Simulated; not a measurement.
# Ni started in the widest void in zincblende InP, 65 atoms, charge +2, part 2 of 4

unnamed code, PAW. Earlier steps stand in the parts before.

## (3) HSE06 on the final geometry

in.yaml reads:

```yaml
crystal:
  lattice:
    - [11.756020, 0.000000, 0.000000]
    - [0.000000, 11.756020, 0.000000]
    - [0.000000, 0.000000, 11.756020]
  atoms:
    - { symbol: In, position: [0.000930, 0.000654, 0.000807] }
    - { symbol: In, position: [0.997442, 0.999068, 0.498391] }
    - { symbol: In, position: [0.999451, 0.501279, 0.999280] }
    - { symbol: In, position: [0.995557, 0.502349, 0.498691] }
    - { symbol: In, position: [0.498827, 0.999136, 0.996979] }
    - { symbol: In, position: [0.502540, 0.999367, 0.502318] }
    - { symbol: In, position: [0.498840, 0.502368, 0.995383] }
    - { symbol: In, position: [0.497385, 0.515103, 0.496819] }
    - { symbol: In, position: [0.247862, 0.250341, 0.996039] }
    - { symbol: In, position: [0.233485, 0.255773, 0.500680] }
    - { symbol: In, position: [0.248753, 0.751303, 0.999707] }
    - { symbol: In, position: [0.247317, 0.754324, 0.498613] }
    - { symbol: In, position: [0.749356, 0.251179, 0.998416] }
    - { symbol: In, position: [0.750778, 0.247120, 0.502508] }
    - { symbol: In, position: [0.750389, 0.749319, 0.000701] }
    - { symbol: In, position: [0.749351, 0.751942, 0.499988] }
    - { symbol: In, position: [0.250669, 0.005853, 0.250559] }
    - { symbol: In, position: [0.250694, 0.999772, 0.749765] }
    - { symbol: In, position: [0.249085, 0.500299, 0.248939] }
    - { symbol: In, position: [0.251152, 0.503805, 0.745174] }
    - { symbol: In, position: [0.749834, 0.999807, 0.250449] }
    - { symbol: In, position: [0.753046, 0.997742, 0.752849] }
    - { symbol: In, position: [0.745012, 0.503647, 0.251071] }
    - { symbol: In, position: [0.750159, 0.498852, 0.749967] }
    - { symbol: In, position: [0.996147, 0.250446, 0.247774] }
    - { symbol: In, position: [0.998898, 0.251218, 0.748881] }
    - { symbol: In, position: [0.999782, 0.751229, 0.248523] }
    - { symbol: In, position: [0.000750, 0.749410, 0.750241] }
    - { symbol: In, position: [0.500837, 0.255799, 0.233033] }
    - { symbol: In, position: [0.502511, 0.247389, 0.750460] }
    - { symbol: In, position: [0.498575, 0.754399, 0.247145] }
    - { symbol: In, position: [0.500277, 0.752010, 0.748999] }
    - { symbol: P, position: [0.124529, 0.127764, 0.124439] }
    - { symbol: P, position: [0.122572, 0.122011, 0.624799] }
    - { symbol: P, position: [0.124253, 0.625032, 0.124049] }
    - { symbol: P, position: [0.124211, 0.625023, 0.620997] }
    - { symbol: P, position: [0.625134, 0.122071, 0.122172] }
    - { symbol: P, position: [0.627999, 0.121037, 0.627934] }
    - { symbol: P, position: [0.621048, 0.625048, 0.124102] }
    - { symbol: P, position: [0.626111, 0.625569, 0.625833] }
    - { symbol: P, position: [0.370871, 0.378692, 0.118050] }
    - { symbol: P, position: [0.380039, 0.367701, 0.617271] }
    - { symbol: P, position: [0.372867, 0.878491, 0.124262] }
    - { symbol: P, position: [0.374315, 0.875034, 0.623890] }
    - { symbol: P, position: [0.870450, 0.376039, 0.125445] }
    - { symbol: P, position: [0.874193, 0.375037, 0.623897] }
    - { symbol: P, position: [0.874322, 0.875388, 0.124173] }
    - { symbol: P, position: [0.875841, 0.873512, 0.625150] }
    - { symbol: P, position: [0.380879, 0.131984, 0.380540] }
    - { symbol: P, position: [0.374219, 0.124951, 0.873722] }
    - { symbol: P, position: [0.370832, 0.630050, 0.370652] }
    - { symbol: P, position: [0.373944, 0.626964, 0.871949] }
    - { symbol: P, position: [0.873927, 0.124848, 0.374044] }
    - { symbol: P, position: [0.876215, 0.125355, 0.875789] }
    - { symbol: P, position: [0.872159, 0.626813, 0.373619] }
    - { symbol: P, position: [0.874307, 0.624252, 0.874158] }
    - { symbol: P, position: [0.118279, 0.378663, 0.370759] }
    - { symbol: P, position: [0.125635, 0.375949, 0.870327] }
    - { symbol: P, position: [0.124565, 0.878207, 0.372607] }
    - { symbol: P, position: [0.124345, 0.875389, 0.874195] }
    - { symbol: P, position: [0.617638, 0.367346, 0.379754] }
    - { symbol: P, position: [0.624077, 0.375077, 0.874019] }
    - { symbol: P, position: [0.624098, 0.875001, 0.374114] }
    - { symbol: P, position: [0.625499, 0.873385, 0.875574] }
    - { symbol: Ni, position: [0.453394, 0.290138, 0.453135] }
  symmetry: { detect: false }
kpoints:
  mp_grid: { grid: [1, 1, 1], shift: [0.25, 0.25, 0.25] }
hamiltonian:
  xc: hse06
total_charge: 2
scf:
  occupations: { method: fermi_dirac, width: 0.01 }
output:
  forces: true
  eigenvalues: true
  populations: true
  charged_corrections: { epsilon: 12.5 }
  eigenstates: { kpoints: [[0.25, 0.25, 0.25]], e_range: [-6.0, 6.0], localisation: true }
  write_density: true
  write_potential: true
  elf: true
  volumetric_format: npy
```

Command:

```console
$ dft run in.yaml --threads 4 --pin off --max-ram 42750MiB --runs-dir r --events-out ev --progress --plain --backend cuda --devices 0, --max-vram 37GiB
```

The log of the run:

```text
Pseudopotentials: kind: paw
Functional definition: HSE06
  parameter a = 0.25
  parameter omega = 0.11/bohr
  exchange = pbe_x - a*pbe_x_sr(omega) + a*exact_x_sr(omega)
  correlation = pbe_c
Crystal: 65 atoms, lattice volume = 1624.729 Å³
Basis set: ecut = 420 eV, 31559 PW (Γ), exchange–correlation on 160×160×160 points (8 copies of the dense FFT grid, shifted against one another)
Bands: 361, of which v1, the nominal top of the filled ones, is band 296 counted from 1 (295 counted from 0)
Symmetry: 1 space group operations
k-points: 1
Non-local potential: In, projectors of the file, l = 0: 2, l = 1: 2, l = 2: 2, l = 3: 2
Non-local potential: P, projectors of the file, l = 0: 2, l = 1: 2, l = 2: 2
Non-local potential: Ni, projectors of the file, l = 0: 3, l = 1: 2, l = 2: 3, l = 3: 1
PAW form: soft (Blöchl's): semilocal exchange-correlation on the pseudo side does not see the compensation charge
PAW frozen core: In, regenerated for the run's functional, and the local potential with it (the file was generated under x = pbe(κ = 0.804, μ = 0.2195149727645171), c = pbe(β = 0.06672455060314922))
PAW frozen core: P, regenerated for the run's functional, and the local potential with it (the file was generated under x = pbe(κ = 0.804, μ = 0.2195149727645171), c = pbe(β = 0.06672455060314922))
PAW frozen core: Ni, regenerated for the run's functional, and the local potential with it (the file was generated under x = pbe(κ = 0.804, μ = 0.2195149727645171), c = pbe(β = 0.06672455060314922))
PAW one-centre angular grid: In, 590 points (default); XC on 64 Gauss nodes
PAW one-centre angular grid: P, 110 points (default); XC on 64 Gauss nodes
PAW one-centre angular grid: Ni, 590 points (default); XC on 96 Gauss nodes
Initial density: superposition of atomic densities (neutral atoms scaled as one to the charged cell's electrons: chi_scale 0, normalization atom), corrected by the library's trained network
Initial wavefunctions: pseudopotential atomic-orbital guess
Functional: x = pbe(κ = 0.804, μ = 0.2195149727645171), c = pbe(β = 0.06672455060314922), warm-up for x = pbe(κ = 0.804, μ = 0.2195149727645171) + 0.25 (exact − pbe) at short range (hse, ω = 0.20786987370883472 Å⁻¹), c = pbe(β = 0.06672455060314922); HSE06 as pw.x's `hse` composes it (authors' and Libxc's form: `xc: wpbeh`)
SCF iter   1: F=—  HF=-209181.322357 eV  |F-HF|=—  |Δ(HF+E_count)|=         —  Δρ=1.69e-2  dr2=4.95e0  ethr=1.77e-3  ⟨swp⟩=20.0  Hψ=1985  notcnv=2
preconditioner: auto → none  [insulator: Δε(μ)=0.182 eV  Ē_g=13.314 eV  σ=0.010 eV  W_gap=1.00  n_scr=340 (ndim 8)  ℏωp=22.3 eV  f_vac=0.023  D(μ)=0.04/eV (n_scr^D=0)]
SCF iter   2: F=—  HF=-209199.867224 eV  |F-HF|=—  |Δ(HF+E_count)|=    1.85e1  Δρ=1.89e-1  dr2=7.62e2  ethr=8.36e-4  ⟨swp⟩=19.0  Hψ=1120  notcnv=0  defer=4  recentre
preconditioner: auto → Kerker (q_TF=auto, 2.306 Å⁻¹)  [metal: Δε(μ)=0.020 eV  Ē_g=13.191 eV  σ=0.010 eV  W_gap=0.46  n_scr=340 (ndim 8)  ℏωp=22.3 eV  f_vac=0.021  D(μ)=87.09/eV (n_scr^D=798)]
SCF iter   3: F=—  HF=-209181.070700 eV  |F-HF|=—  |Δ(HF+E_count)|=    1.88e1  Δρ=1.29e-2  dr2=2.91e0  ethr=8.36e-4  ⟨swp⟩=9.0  Hψ=1225  notcnv=0
SCF iter   4: F=—  HF=-209180.822567 eV  |F-HF|=—  |Δ(HF+E_count)|=   2.48e-1  Δρ=8.65e-3  dr2=1.33e0  ethr=4.92e-4  ⟨swp⟩=4.0  Hψ=739  notcnv=0
SCF iter   5: F=—  HF=-209180.640842 eV  |F-HF|=—  |Δ(HF+E_count)|=   1.82e-1  Δρ=4.59e-3  dr2=3.92e-1  ethr=2.24e-4  ⟨swp⟩=4.0  Hψ=753  notcnv=0
SCF iter   6: F=—  HF=-209180.577236 eV  |F-HF|=—  |Δ(HF+E_count)|=   6.36e-2  Δρ=6.09e-3  dr2=8.57e-1  ethr=6.61e-5  ⟨swp⟩=8.0  Hψ=1085  notcnv=0  defer=5  recentre
SCF iter   7: F=—  HF=-209180.603478 eV  |F-HF|=—  |Δ(HF+E_count)|=   2.62e-2  Δρ=6.96e-3  dr2=1.04e0  ethr=6.61e-5  ⟨swp⟩=5.0  Hψ=737  notcnv=0
SCF iter   8: F=—  HF=-209180.557347 eV  |F-HF|=—  |Δ(HF+E_count)|=   4.61e-2  Δρ=4.62e-3  dr2=5.06e-1  ethr=6.61e-5  ⟨swp⟩=6.0  Hψ=743  notcnv=0  defer=4
SCF iter   9: F=—  HF=-209180.531227 eV  |F-HF|=—  |Δ(HF+E_count)|=   2.61e-2  Δρ=1.92e-3  dr2=9.64e-2  ethr=6.61e-5  ⟨swp⟩=6.0  Hψ=742  notcnv=0
SCF iter  10: F=—  HF=-209180.523464 eV  |F-HF|=—  |Δ(HF+E_count)|=   7.76e-3  Δρ=8.39e-4  dr2=2.26e-2  ethr=1.63e-5  ⟨swp⟩=7.0  Hψ=815  notcnv=0  defer=5
SCF iter  11: F=—  HF=-209180.523564 eV  |F-HF|=—  |Δ(HF+E_count)|=   1.00e-4  Δρ=1.05e-3  dr2=2.13e-2  ethr=3.82e-6  ⟨swp⟩=15.0  Hψ=989  notcnv=0  defer=8
SCF iter  12: F=—  HF=-209180.522546 eV  |F-HF|=—  |Δ(HF+E_count)|=   1.02e-3  Δρ=6.95e-4  dr2=8.62e-3  ethr=3.59e-6  ⟨swp⟩=6.0  Hψ=724  notcnv=0  defer=5
iter 13 solved again at ethr=9.69e-8 eV; its pass at ethr=1.46e-6 eV (dr2=5.74e-4 eV) is discarded
SCF iter  13: F=—  HF=-209180.522198 eV  |F-HF|=—  |Δ(HF+E_count)|=   3.48e-4  Δρ=1.31e-4  dr2=4.69e-4  ethr=9.69e-8  ⟨swp⟩=8.0  Hψ=1530  notcnv=0  defer=5
eigensolver tolerance schedule: the retry pair's looser diagonalisation over-reported the residual by 0.22 of it (diagonalisation noise at 0.24 of the residual, at the tolerance the schedule requests for it); recorded, not acted on — ethr = c·dr2/N_el stays at c = 1.0e-1
SCF iter  14: F=—  HF=-209180.522181 eV  |F-HF|=—  |Δ(HF+E_count)|=   1.68e-5  Δρ=7.94e-5  dr2=2.79e-4  ethr=7.93e-8  ⟨swp⟩=5.0  Hψ=694  notcnv=0  defer=5
SCF iter  15: F=—  HF=-209180.522183 eV  |F-HF|=—  |Δ(HF+E_count)|=   1.54e-6  Δρ=3.48e-5  dr2=6.60e-5  ethr=4.72e-8  ⟨swp⟩=6.0  Hψ=715  notcnv=0  defer=5
SCF iter  16: F=—  HF=-209180.522184 eV  |F-HF|=—  |Δ(HF+E_count)|=   9.91e-7  Δρ=1.78e-5  dr2=2.09e-5  ethr=1.12e-8  ⟨swp⟩=5.0  Hψ=726  notcnv=0  defer=5
SCF iter  17: F=—  HF=-209180.522185 eV  |F-HF|=—  |Δ(HF+E_count)|=   1.80e-6  Δρ=2.59e-5  dr2=1.30e-5  ethr=3.53e-9  ⟨swp⟩=6.0  Hψ=830  notcnv=0  defer=5
SCF iter  18: F=-209180.522184 eV  HF=-209180.522185 eV  |F-HF|=6.53e-7  |Δ(HF+E_count)|=   3.77e-7  Δρ=3.52e-6  dr2=1.10e-6  ethr=2.19e-9  ⟨swp⟩=5.0  Hψ=685  notcnv=0  defer=5
SCF 1 stopped early in 18 iterations: F = -209180.522184 eV  dr2 = 1.10e-6
Initial density: handed on by an earlier stage of this run
Initial wavefunctions: those handed on with the density
Functional: x = pbe(κ = 0.804, μ = 0.2195149727645171) + 0.25 (exact − pbe) at short range (hse, ω = 0.20786987370883472 Å⁻¹), c = pbe(β = 0.06672455060314922); HSE06 as pw.x's `hse` composes it (authors' and Libxc's form: `xc: wpbeh`)
Exchange kernel: α = 0.2500, screened, ω = 0.2079 Å⁻¹, Wigner–Seitz truncation, v(0) = 972.5779 eV·Å³, q-mesh 1×1×1, nearest image of the exchange supercell L = 11.76 Å, pair-density grid 54×54×54, without the augmentation charges, whose exchange is taken in its separable form (sized by the pseudopotential files, 80×80×80 at the most)
Frozen-core exchange: fock
[... from here the SCF cycle lines were not kept, up to the last twenty ...]
preconditioner: auto → none  [insulator: Δε(μ)=0.476 eV  Ē_g=15.072 eV  σ=0.010 eV  W_gap=1.00  n_scr=340 (ndim 8)  ℏωp=22.3 eV  f_vac=0.018  D(μ)=0.00/eV (n_scr^D=0)]
  Residual-converged pass: ⟨swp⟩=4.0  Hψ=992  notcnv=0  max |occ|·‖R‖ = 4.9e-6 eV (tolerance 6.7e-6 eV)  dr2=1.32e-5  dr2_onsite=2.89e-6  max |Δocc| = 3.2e-20
hybrid outer 1: dexx = +3.392e-1 eV, tail = 5.34e-4 eV
SCF iter   1: F=—  HF=-209323.074341 eV  |F-HF|=—  |Δ(HF+E_count)|=         —  Δρ=6.05e-5  dr2=3.87e-5  ethr=4.51e-7  ⟨swp⟩=17.0  Hψ=826  notcnv=0
preconditioner: auto → none  [insulator: Δε(μ)=0.620 eV  Ē_g=15.041 eV  σ=0.010 eV  W_gap=1.00  n_scr=340 (ndim 8)  ℏωp=22.3 eV  f_vac=0.019  D(μ)=0.00/eV (n_scr^D=0)]
SCF iter   2: F=—  HF=-209323.074362 eV  |F-HF|=—  |Δ(HF+E_count)|=   2.05e-5  Δρ=5.48e-5  dr2=4.38e-5  ethr=5.64e-9  ⟨swp⟩=7.0  Hψ=1150  notcnv=0  defer=1
SCF iter   3: F=—  HF=-209323.074392 eV  |F-HF|=—  |Δ(HF+E_count)|=   2.98e-5  Δρ=1.50e-4  dr2=3.99e-4  ethr=5.64e-9  ⟨swp⟩=8.0  Hψ=836  notcnv=0  defer=1  recentre
SCF iter   4: F=—  HF=-209323.074359 eV  |F-HF|=—  |Δ(HF+E_count)|=   3.27e-5  Δρ=1.56e-5  dr2=3.27e-6  ethr=5.64e-9  ⟨swp⟩=6.0  Hψ=776  notcnv=0  defer=1
SCF iter   5: F=—  HF=-209323.074359 eV  |F-HF|=—  |Δ(HF+E_count)|=   2.54e-7  Δρ=7.04e-6  dr2=5.64e-7  ethr=5.20e-10  ⟨swp⟩=5.0  Hψ=777  notcnv=0  defer=5
SCF iter   6: F=—  HF=-209323.074359 eV  |F-HF|=—  |Δ(HF+E_count)|=   5.03e-8  Δρ=3.12e-6  dr2=7.81e-8  ethr=8.43e-11  ⟨swp⟩=6.0  Hψ=970  notcnv=0  defer=5
SCF iter   7: F=-209323.074359 eV  HF=-209323.074359 eV  |F-HF|=1.85e-8  |Δ(HF+E_count)|=   6.58e-9  Δρ=1.15e-6  dr2=2.77e-8  ethr=1.20e-11  ⟨swp⟩=7.0  Hψ=838  notcnv=0  defer=5
SCF 3 converged in 7 iterations: F = -209323.074359 eV  dr2 = 2.77e-8
  Residual-converged pass: ⟨swp⟩=3.0  Hψ=780  notcnv=0  max |occ|·‖R‖ = 2.3e-6 eV (tolerance 2.5e-6 eV)  dr2=2.91e-8  dr2_onsite=3.68e-9  max |Δocc| = 5.8e-22
hybrid outer 2: dexx = +2.437e-5 eV, tail = 4.67e-7 eV, Δε = 9.60e-3 eV (about 4.12e-4 eV left of the loop's levels), ΔF = 1.62e-2 eV/Å (tail 2.55e-3)
SCF iter   1: F=—  HF=-209323.074356 eV  |F-HF|=—  |Δ(HF+E_count)|=         —  Δρ=3.67e-6  dr2=2.24e-7  ethr=3.94e-10  ⟨swp⟩=20.0  Hψ=922  notcnv=1
preconditioner: auto → none  [insulator: Δε(μ)=0.619 eV  Ē_g=15.041 eV  σ=0.010 eV  W_gap=1.00  n_scr=340 (ndim 8)  ℏωp=22.3 eV  f_vac=0.020  D(μ)=0.00/eV (n_scr^D=0)]
SCF iter   2: F=—  HF=-209323.074356 eV  |F-HF|=—  |Δ(HF+E_count)|=   2.03e-7  Δρ=1.12e-5  dr2=2.44e-6  ethr=3.16e-11  ⟨swp⟩=7.0  Hψ=863  notcnv=0  defer=5
SCF iter   3: F=—  HF=-209323.074356 eV  |F-HF|=—  |Δ(HF+E_count)|=   1.69e-7  Δρ=3.95e-6  dr2=2.76e-7  ethr=3.16e-11  ⟨swp⟩=7.0  Hψ=829  notcnv=0  defer=5
SCF iter   4: F=—  HF=-209323.074356 eV  |F-HF|=—  |Δ(HF+E_count)|=   6.98e-9  Δρ=1.52e-6  dr2=5.93e-8  ethr=3.16e-11  ⟨swp⟩=5.0  Hψ=693  notcnv=0  defer=5
SCF iter   5: F=-209323.074356 eV  HF=-209323.074356 eV  |F-HF|=1.05e-9  |Δ(HF+E_count)|=   6.20e-9  Δρ=2.67e-7  dr2=1.86e-9  ethr=9.35e-12  ⟨swp⟩=7.0  Hψ=708  notcnv=0  defer=5
SCF 4 converged in 5 iterations: F = -209323.074356 eV  dr2 = 1.86e-9
  Residual-converged pass: ⟨swp⟩=4.0  Hψ=743  notcnv=0  max |occ|·‖R‖ = 2.1e-6 eV (tolerance 2.2e-6 eV)  dr2=1.70e-9  dr2_onsite=2.59e-10  max |Δocc| = 5.9e-23
hybrid outer 3: dexx = +8.721e-8 eV, tail = 4.71e-9 eV, Δε = 5.24e-4 eV (about 8.44e-5 eV left of the loop's levels), ΔF = 8.42e-4 eV/Å (tail 3.52e-4)
NSCF: frozen V_eff on 1 k-points
hybrid SCF converged: 3 outer / 26 inner (+18 warm-up), last move |dexx| = 8.72e-8 eV, tail = 4.71e-9 eV
Stability not checked: this state was not tested for a lower state beside it, because the functional holds exact exchange (a hybrid, or Hartree-Fock), whose exchange loop this test does not read (fock_operator; see scf.lower_state_search)
Free energy (F): -209323.074356 eV
Harris-Foulkes:  -209323.074356 eV  (|F-HF|=1.05e-9)
Internal energy: -209323.074356 eV  (E = F + TS)
E sigma→0 (E₀):  -209323.074356 eV
Fermi energy:    6.698278 eV
--- Per-component energies (eV) ---
  E_band       = -3091.584412
  E_kinetic    = 10296.210685
  E_local      = -51460.618165  (includes V_loc(G=0)·N_el)
  E_nonlocal   = 13481.572522
  E_hartree    = 20688.870644
  E_xc         = -7116.118564
  E_vxc        = -4173.787565  (∫ρ·V_xc dr)
  E_exx        = -1387.448370  (= α·E_x^exact, valence–valence)
  E_paw        = -153435.361171  (= ΣΔE_a)
  E_vpaw       = -9837.808982  (= ΣTr[D̂ρ^β])
  E_aug_tail   = 0.001464  (compensation charges beyond the density's cutoff)
  E_ewald      = -40403.905602
  E_core_change = 13.722181  (= ΣΔE_core)
  E_smearing   = -0.000000  (= −TS)
  E_closure    = 0.000020  (closes the sum)
  E_deformation_potential = 26.268879  (in the stress; not in F)
  Σ components = -209323.074356   (vs F -209323.074356, Δ=0.00e0)
--- Forces (eV/Å), atoms counted from 1 ---
  atom   1  In    -0.00558622    -0.05517993    -0.00995635
  atom   2  In    -0.01480747    -0.02775171     0.00888563
[... 3 atoms left out ...]
  atom   6  In     0.08824745    -0.15993826     0.08653891
[... 1 atom left out ...]
  atom   8  In     0.04643094     0.27175704     0.05404845
[... 1 atom left out ...]
  atom  10  In    -0.23276076    -0.01202392     0.10455520
[... 6 atoms left out ...]
  atom  17  In    -0.09239888    -0.10178038    -0.09871121
[... 1 atom left out ...]
  atom  19  In    -0.03407529     0.01798207    -0.03361534
  atom  20  In    -0.11691253     0.11536875     0.09504007
[... 2 atoms left out ...]
  atom  23  In     0.10850888     0.12049753    -0.12276366
[... 5 atoms left out ...]
  atom  29  In     0.11049247    -0.01905177    -0.22661580
[... 11 atoms left out ...]
  atom  41  P      0.01163622    -0.01176613     0.06658825
  atom  42  P      0.01943118     0.01923820    -0.04497643
[... 6 atoms left out ...]
  atom  49  P     -0.08452126    -0.11295144    -0.07966263
[... 1 atom left out ...]
  atom  51  P      0.02897979    -0.04169613     0.03207670
[... 13 atoms left out ...]
  atom  65  Ni     0.02898741    -0.09051030     0.02197643
  max |Σ_I F_I| component: 7.10e-5 eV/Å
--- Charged-cell corrections in eV (Makov–Payne, q = +2.000 e, ε = 12.500) ---
  F (periodic)     = -209323.074356  (uncorrected; the corrections below are reported, never added to it)
  E_corr1          = +0.556053  (monopole, q²α_M/2εL)
  F Makov-Payne    = -209322.518303  (F + E_corr1; no measured alignment; for a localised charge, not one spread in a band: unchecked)
--- Band table (eV) ---
  k-point 0: bands = [... 284 lower levels ..., "5.5910", "5.6295", "5.6526", "5.6660", "5.6843", "5.6857", "5.8483", "5.8691", "5.9710", "5.9842", "6.2448", "6.3887", "7.0079", "8.8935", "8.9629", "9.2132", "9.3349", "9.3684", "9.5163", "9.6717", "9.6949", "9.7545", "9.7998", "9.8036", ... 53 higher levels ...]
--- Löwdin populations: 65 sites ---
  site symbol       q [e]
     0     In     12.6275
     1     In     12.6298
[... 5 atoms left out ...]
     7     In     12.6523
[... 1 atom left out ...]
     9     In     12.6879
[... 8 atoms left out ...]
    18     In     12.6257
[... 9 atoms left out ...]
    28     In     12.6873
[... 11 atoms left out ...]
    40      P      5.2755
    41      P      5.2775
[... 6 atoms left out ...]
    48      P      5.2395
[... 1 atom left out ...]
    50      P      5.2732
[... 13 atoms left out ...]
    64     Ni     17.4433
  spilling = 0.002645 (of n_electrons = 592.000000)
```

It took 75 s on 1 × NVIDIA H100 80GB HBM3 with 4 threads of AMD EPYC 7R13, shared host; peak host memory 4.5 GiB.

At the single k point (¼, ¼, ¼) the filled levels end at 6.389 eV and the empty ones begin at 7.008 eV, a spacing of 0.62 eV. This point lies off Γ, so the spacing can exceed the gap by much.

The states next to the gap (eigenstates.tsv), from the top filled level:

```csv
level (eV),spin,filling,atoms sharing it,main element,its share,largest atom
-0.54,both,2.00,26.5,P,0.72,–
-0.52,both,2.00,27.4,P,0.65,Ni65 (0.11)
-0.42,both,2.00,43.4,P,0.76,–
-0.40,both,2.00,41.3,P,0.71,–
-0.14,both,2.00,38.0,P,0.73,–
0.00,both,2.00,48.4,P,0.78,–
0.62,both,0.00,8.7,P,0.55,Ni65 (0.28)
```

The largest force by HSE06 is 0.28 eV/Å, on In8: the geometry is not this level's minimum.

Density in a lattice plane of the grid's cell (edges 11.76 and 11.76 Å, at 0.290 of the third edge), which holds Ni.

Ten even steps from ' ' (0.02 e/Å³) to '@' (49.32 e/Å³):
```
                                                
                                                
                                                
                                                
..                      ..                      
                                                
                                                
                                                
                                                
          ....                      ..          
                    ::@@..                      
                                                
                                                
                                                
..                      ..                      
                                                
                                                
                                                
                                                
            ..                      ..          
```
Columns run along the first of these edges and rows up along the second, over one cell in 24 and 20 even steps from the bottom left corner. Atoms in the plane (fractional): Ni at (0.45, 0.45).

ELF in the same plane.

Values, 12 rows by 12 columns:
```
0.11 0.62 0.71 0.21 0.19 0.06 0.13 0.65 0.74 0.21 0.19 0.07
0.20 0.75 0.67 0.14 0.06 0.19 0.21 0.74 0.64 0.12 0.06 0.19
0.05 0.20 0.15 0.02 0.09 0.19 0.07 0.21 0.13 0.01 0.12 0.20
0.20 0.18 0.06 0.15 0.68 0.80 0.19 0.18 0.06 0.13 0.64 0.74
0.13 0.06 0.20 0.20 0.76 0.65 0.17 0.04 0.18 0.21 0.74 0.65
0.01 0.14 0.25 0.04 0.23 0.27 0.25 0.17 0.19 0.07 0.21 0.13
0.13 0.63 0.60 0.20 0.23 0.32 0.28 0.65 0.80 0.19 0.19 0.06
0.20 0.76 0.62 0.10 0.08 0.23 0.23 0.76 0.68 0.10 0.06 0.19
0.05 0.20 0.12 0.01 0.09 0.20 0.04 0.20 0.16 0.02 0.14 0.21
0.21 0.19 0.06 0.12 0.62 0.60 0.25 0.20 0.06 0.15 0.66 0.71
0.10 0.07 0.19 0.20 0.76 0.63 0.14 0.06 0.18 0.20 0.75 0.62
0.01 0.10 0.21 0.06 0.20 0.13 0.01 0.12 0.20 0.05 0.20 0.12
```
Columns run along the first of these edges and rows up along the second, over one cell in 12 and 12 even steps from the bottom left corner. Atoms in the plane (fractional): Ni at (0.45, 0.45).

Both are smooth fields of the valence electrons: close to the nuclei they are not physical.

Maxima of ELF outside the ion cores: 0.92 on the P–In line, 0.8 Å from P; 0.91 in the shell around P, 0.8 Å from P.

[end of part 2 of 4]
